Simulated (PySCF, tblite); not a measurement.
# C₅H₆GeN radical: geometry, infrared bands and EPR parameters

Wanted: the infrared bands and EPR parameters of C₅H₆GeN radical (`N#C[C@H]1C=C[CH][GeH2]1`), by calculation.

Computed with tblite 0.8.0 and PySCF 2.14.0, with density-fitted response routines of our own, on a single molecule in the gas phase. Atoms are numbered from 0 throughout.

## Step 1: Starting geometry

13 atoms, charge 0, multiplicity 2; geometry from: force field or distance geometry start.

Bonds of the start (Å): N0–C1 1.12, C1–C2 1.48, C2–C3 1.46, C3–C4 1.27, C4–C5 1.47, C5–Ge6 1.97, Ge6–C2 1.95, C2–H7 1.11, C3–H8 1.14, C4–H9 1.13, C5–H10 1.12, Ge6–H11 1.52, Ge6–H12 1.54.

## Step 2: Relaxing the molecule with GFN2-xTB

What the job is given:

```
{"job": {"kind": "relax", "xc": "GFN2-xTB", "basis": "xTB"}, "charge": 0, "multiplicity": 2}
N     -3.225300     0.139500    -0.455900
C     -2.185800     0.022900    -0.043600
C     -0.817000    -0.155500     0.491000
C     -0.057100    -1.114100    -0.312500
C      1.178100    -0.936800    -0.561000
C      1.862400     0.274400    -0.080400
Ge     0.275300     1.424800     0.141100
H     -0.819500    -0.401600     1.569000
H     -0.591000    -2.053500    -0.676500
H      1.770700    -1.680200    -1.172300
H      2.267500     0.037600     0.936900
H     -0.042300     2.069800    -1.201200
H      0.379600     2.373300     1.347600
```

The run is started by

```console
> OMP_NUM_THREADS=1 python probes_run.py task.json out
```

One launch serves the whole session: the jobs run in the order shown.

What it wrote:

```text
step      E/eV     max force
  0    -501.15719    5.315
  1    -501.17813    8.228
  2    -501.57287    3.361
  3    -501.69035    2.548
  4    -501.77274    0.955
  5    -501.84498    0.876
  6    -501.93533    1.012
  7    -502.00165    0.938
  8    -502.09010    0.879
  9    -502.17793    0.893
 10    -502.25694    0.780
 11    -502.31630    0.754
 12    -502.35076    1.803
 13    -502.40342    0.665
 14    -502.44010    0.449
 15    -502.48239    0.449
 16    -502.51110    0.361
 17    -502.54351    0.420
 18    -502.56038    0.283
 19    -502.57141    0.283
 20    -502.57888    0.179
 21    -502.58366    0.151
 22    -502.58641    0.129
 23    -502.58879    0.155
 24    -502.59139    0.160
 25    -502.59451    0.152
 26    -502.59818    0.170
 27    -502.60242    0.210
 28    -502.60698    0.207
 29    -502.61117    0.195
 30    -502.61477    0.157
 31    -502.61842    0.151
 32    -502.62237    0.179
 33    -502.62634    0.204
 34    -502.63017    0.191
 35    -502.63374    0.160
 36    -502.63682    0.146
 37    -502.63934    0.154
 38    -502.64124    0.124
 39    -502.64273    0.118
 40    -502.64430    0.126
 41    -502.64602    0.148
 42    -502.64769    0.107
 43    -502.64934    0.132
 44    -502.65128    0.137
 45    -502.65383    0.204
 46    -502.65694    0.215
 47    -502.66021    0.158
 48    -502.66345    0.146
 49    -502.66674    0.184
 50    -502.67018    0.223
 51    -502.67286    0.269
 52    -502.67664    0.357
 53    -502.67966    0.138
 54    -502.68092    0.094
 55    -502.68253    0.114
 56    -502.68384    0.127
 57    -502.68532    0.138
 58    -502.68661    0.168
 59    -502.68787    0.106
 60    -502.68888    0.155
 61    -502.68962    0.181
 62    -502.69038    0.110
 63    -502.69146    0.097
 64    -502.69200    0.113
 65    -502.69289    0.113
 66    -502.69349    0.076
 67    -502.69399    0.116
 68    -502.69431    0.043
 69    -502.69455    0.080
 70    -502.69480    0.062
 71    -502.69503    0.043
 72    -502.69521    0.039
 73    -502.69535    0.039
 74    -502.69544    0.023
 75    -502.69550    0.030
 76    -502.69555    0.023
 77    -502.69563    0.035
 78    -502.69570    0.036
 79    -502.69575    0.022
 80    -502.69579    0.027
 81    -502.69582    0.023
 82    -502.69586    0.021
 83    -502.69588    0.018
 84    -502.69590    0.012
 85    -502.69591    0.012
 86    -502.69592    0.007
```

The steps of the relaxation: (not every step is listed)

```tsv
step	energy from step 0 (eV)	largest force (eV/Å)
0	0.0000	5.3150
1	-0.0209	8.2281
2	-0.4157	3.3611
3	-0.5332	2.5478
4	-0.6155	0.9551
5	-0.6878	0.8763
6	-0.7781	1.0122
7	-0.8445	0.9384
8	-0.9329	0.8785
15	-1.3252	0.4495
22	-1.4292	0.1288
29	-1.4540	0.1946
36	-1.4796	0.1463
43	-1.4921	0.1322
50	-1.5130	0.2228
57	-1.5281	0.1381
64	-1.5348	0.1128
71	-1.5378	0.0433
78	-1.5385	0.0365
81	-1.5386	0.0228
82	-1.5387	0.0213
83	-1.5387	0.0178
84	-1.5387	0.0122
85	-1.5387	0.0121
86	-1.5387	0.0073
```

Distances of close pairs at the start and the end, largest changes first:

```tsv
bond	before (Å)	after (Å)	change (Å)
C3–C4	1.272	1.374	+0.101
C4–C5	1.472	1.386	-0.086
C2–Ge6	1.953	2.019	+0.066
C3–H8	1.140	1.079	-0.062
C4–H9	1.130	1.082	-0.049
C1–C2	1.480	1.433	-0.047
C5–H10	1.120	1.075	-0.045
C5–Ge6	1.973	1.930	-0.043
```

The final coordinates are the input of the step that follows.

## Step 3: Vibrational analysis with GFN2-xTB

What the job is given:

```
{"job": {"kind": "ir", "xc": "GFN2-xTB", "basis": "xTB"}, "charge": 0, "multiplicity": 2}
N     -2.881345     0.190904    -1.211428
C     -2.044210     0.039990    -0.445700
C     -0.963634    -0.137139     0.478417
C     -0.125001    -1.295414     0.036529
C      1.162331    -1.049184    -0.374719
C      1.655582     0.244510    -0.309753
Ge     0.307652     1.428947     0.401051
H     -1.396298    -0.310364     1.469490
H     -0.562185    -2.281219     0.013560
H      1.776721    -1.863418    -0.734486
H      2.655566     0.480768    -0.626770
H     -0.164369     2.546901    -0.484147
H      0.574803     2.005205     1.770228
```

What it wrote:

```text
mode    cm-1     km/mol
  1      42.5      2.14
  2     113.5      4.88
  3     197.9      1.46
  4     344.8      9.58
  5     365.1      2.01
  6     403.5      1.59
  7     436.6     52.42
  8     500.9     16.69
  9     529.9      6.28
 10     563.8     55.80
 11     582.0     56.05
 12     608.3     51.17
 13     657.5      6.32
 14     699.2      1.03
 15     760.5     33.66
 16     829.4    204.70
 17     899.8      3.55
 18     960.3      5.47
 19    1023.6     45.99
 20    1055.9     16.01
 21    1079.5      2.05
 22    1149.0      9.56
 23    1173.6     36.19
 24    1239.5      4.81
 25    1368.0     10.35
 26    1432.6     13.74
 27    1921.4    289.88
 28    1994.7    380.99
 29    2386.1    330.22
 30    2897.8     17.09
 31    3058.6     30.51
 32    3091.6     32.12
 33    3107.1     21.15
```

The strongest bands and the atoms that carry them (share of the mass-weighted mode):

```tsv
cm⁻¹	km/mol	atoms
437	52.4	H12 29 %, H11 26 %
564	55.8	H12 22 %, C5 13 %, C4 12 %, C2 12 %
582	56.0	H11 50 %, H12 26 %
608	51.2	H10 57 %, C5 15 %, H8 13 %
829	204.7	H11 49 %, H12 49 %
1921	289.9	H12 87 %, H11 12 %
1995	381.0	H11 87 %, H12 11 %
2386	330.2	C1 60 %, N0 39 %
```

## Step 4: EPR parameters: B3LYP/def2-TZVP-core+pcH-1

Settings changed since step 3:

```diff
@@ -1,2 +1,2 @@
-{"job": {"kind": "ir", "xc": "GFN2-xTB", "basis": "xTB"}, "charge": 0, "multiplicity": 2}
+{"job": {"kind": "epr", "basis": "pcH-1"}, "charge": 0, "multiplicity": 2}
 N     -2.881345     0.190904    -1.211428
```

With the program's defaults for keys left out, this is: UKS B3LYP, def2-TZVP-core on Ge, pcH-1 on C H N, non-relativistic, mean-field spin-orbit, GIAO.

What it wrote:

```text
UKS, coarse grid
  cycle   1  E = -2325.76422954  |g| = 1.36e+00
  cycle   2  E = -2325.53624593  |g| = 1.14e+00
  cycle   3  E = -2325.68812799  |g| = 7.20e-01
  cycle   4  E = -2325.86702303  |g| = 2.78e-01
  cycle   5  E = -2325.89332349  |g| = 3.09e-02
  cycle   6  E = -2325.89374696  |g| = 8.17e-03
  cycle   7  E = -2325.89378567  |g| = 3.28e-03
  cycle   8  E = -2325.89379633  |g| = 1.43e-03
  cycle   9  E = -2325.89379705  |g| = 9.91e-04
UKS, final grid
  cycle   1  E = -2325.89379952  |g| = 1.83e-03
  cycle   2  E = -2325.89379413  |g| = 3.66e-03
  cycle   3  E = -2325.89380128  |g| = 4.01e-04
  cycle   4  E = -2325.89380135  |g| = 8.45e-05
  cycle   5  E = -2325.89380135  |g| = 4.83e-05
  cycle   6  E = -2325.89380136  |g| = 1.46e-05
E = -2325.89380136 Eh   <S^2> = 0.7749 (exact 0.7500)
g shifts (ppm)      1          2          3
  rmc          -145       -145       -145
  gc             29          6         29
  oz_so        -716       -113        363
  total        -831       -252        247
hyperfine (MHz)  atom isotope    a_iso     a_fc   dipolar eigenvalues
    0   14N       0.30       0.30     -0.77     -0.26      1.04
    1   13C      40.36      40.37     -2.06     -1.48      3.54
    2   13C     -18.12     -18.11     -1.08      0.25      0.84
    3   13C      56.62      56.69    -51.96    -50.17    102.13
    4   13C     -45.61     -45.63    -27.65     11.40     16.25
    5   13C      58.49      58.62    -50.28    -48.83     99.11
    6  73Ge      13.40      13.61     -0.96     -0.46      1.41
    7    1H      44.33      44.33     -3.58     -2.26      5.85
    8    1H     -41.88     -41.89    -24.76     -0.78     25.55
    9    1H      11.23      11.24     -4.93     -0.91      5.84
   10    1H     -40.24     -40.24    -24.65     -0.61     25.25
   11    1H      28.07      28.07     -1.80     -1.42      3.22
   12    1H      38.98      38.98     -1.89     -1.33      3.22
```

Run time: 3 min. Hardware: 1 thread of Arm Neoverse V2, shared host; peak memory 1.1 GiB.

Principal g values 2.00149, 2.00207, 2.00257; g(iso) = 2.00204, against 2.00232 for a free electron.

Hyperfine couplings, nucleus by nucleus at this fixed geometry (no averaging over rotations):

```tsv
nuclei	isotope	a(iso) (MHz)	a(iso) (G, at g = 2.0023)	largest dipolar term (MHz)
C5	13C	58.5	20.9	99.1
C3	13C	56.6	20.2	102.1
C4	13C	-45.6	-16.3	-27.6
H7	1H	44.3	15.8	5.8
H8	1H	-41.9	-14.9	25.5
C1	13C	40.4	14.4	3.5
H10	1H	-40.2	-14.4	25.3
H12	1H	39.0	13.9	3.2
H11	1H	28.1	10.0	3.2
C2	13C	-18.1	-6.5	-1.1
Ge6	73Ge	13.4	4.8	1.4
H9	1H	11.2	4.0	5.8
N0	14N	0.3	0.1	1.0
```

Mulliken spin populations:

N0 0.01; C1 0.01; C2 -0.04; C3 0.65; C4 -0.26; C5 0.67; Ge6 -0.03; H7 0.02; H8 -0.03; H9 0.01; H10 -0.03; H11 0.02; H12 0.02

In first order the couplings over 0.8 MHz of 1H give 64 distinct lines over 73.0 G.

The fields below are evaluated on a grid from the run's orbitals.

ELF in a plane through or near 4 of the atoms.

Values, 10 rows by 14 columns:
```
0.00 0.00 0.00 0.00 0.00 0.00 0.00 0.00 0.00 0.00 0.00 0.00 0.00 0.00
0.00 0.00 0.00 0.00 0.00 0.00 0.00 0.00 0.00 0.00 0.00 0.00 0.00 0.00
0.00 0.00 0.00 0.09 0.83 0.26 0.01 0.35 0.25 0.00 0.00 0.00 0.00 0.00
0.00 0.00 0.00 0.67 1.00 0.94 0.34 0.62 0.20 0.03 0.19 0.14 0.01 0.00
0.00 0.00 0.00 0.02 0.28 0.61 0.65 0.46 0.27 0.56 0.81 0.58 0.24 0.00
0.00 0.00 0.67 0.99 0.87 0.35 0.41 0.21 0.47 0.58 0.79 0.53 0.19 0.00
0.00 0.00 0.33 0.92 0.60 0.72 0.17 0.17 0.23 0.03 0.19 0.15 0.01 0.00
0.00 0.00 0.00 0.00 0.02 0.12 0.49 0.91 0.94 0.15 0.00 0.00 0.00 0.00
0.00 0.00 0.00 0.00 0.00 0.01 0.24 0.77 0.70 0.10 0.00 0.00 0.00 0.00
0.00 0.00 0.00 0.00 0.00 0.00 0.00 0.01 0.00 0.00 0.00 0.00 0.00 0.00
```
The map spans 10.8 Å across and 10.0 Å up, centred on the molecule. Atoms in the plane (x, y in Å): C1 (2.0, 0.2), C5 (-1.6, -0.3), H9 (-1.9, 1.8), H10 (-2.6, -0.6).

On the surface of density 0.002 e/bohr³ the electrostatic potential runs from -1.96 V near N0 to 1.46 V near Ge6.

The spin density lies nearest to C3, C5 about 35 % each; C4 9 % (beta excess).

## Step 5: Results

| quantity | value |
| --- | --- |
| strongest single infrared mode (GFN2-xTB) | 1995 cm⁻¹, 381 km/mol |
| zero-point energy (GFN2-xTB) | 53.6 kcal/mol |
| g(iso) (B3LYP) | 2.00204 |
| ⟨S²⟩ | 0.775 (exact 0.75) |
| largest a(iso) | 13C on C5, 58.5 MHz |
| potential on the surface of density 0.002 e/bohr³, 1st and 99th percentile | -1.96 V and 1.46 V |

In words: Relaxing lowered the energy by 1.539 eV in 86 steps; the close pair that moved most is C3–C4, from 1.272 to 1.374 Å. All 33 modes are real, so the xTB geometry is a minimum. The strongest single mode, at 1995 cm⁻¹, moves mainly H11. GFN2-xTB is a fitted tight-binding method: band positions and strengths are rough. Its intensities can rank the bands wrongly. The largest spin populations lie on C5 (0.67 e), C3 (0.65 e). The isotropic g lies 0.3 ppt below the free-electron value. The hyperfine terms hold no scalar relativity, which the heavier nuclei need. The conformer search found further structures of the same energy, which may be mirror or relabelled copies of this one.
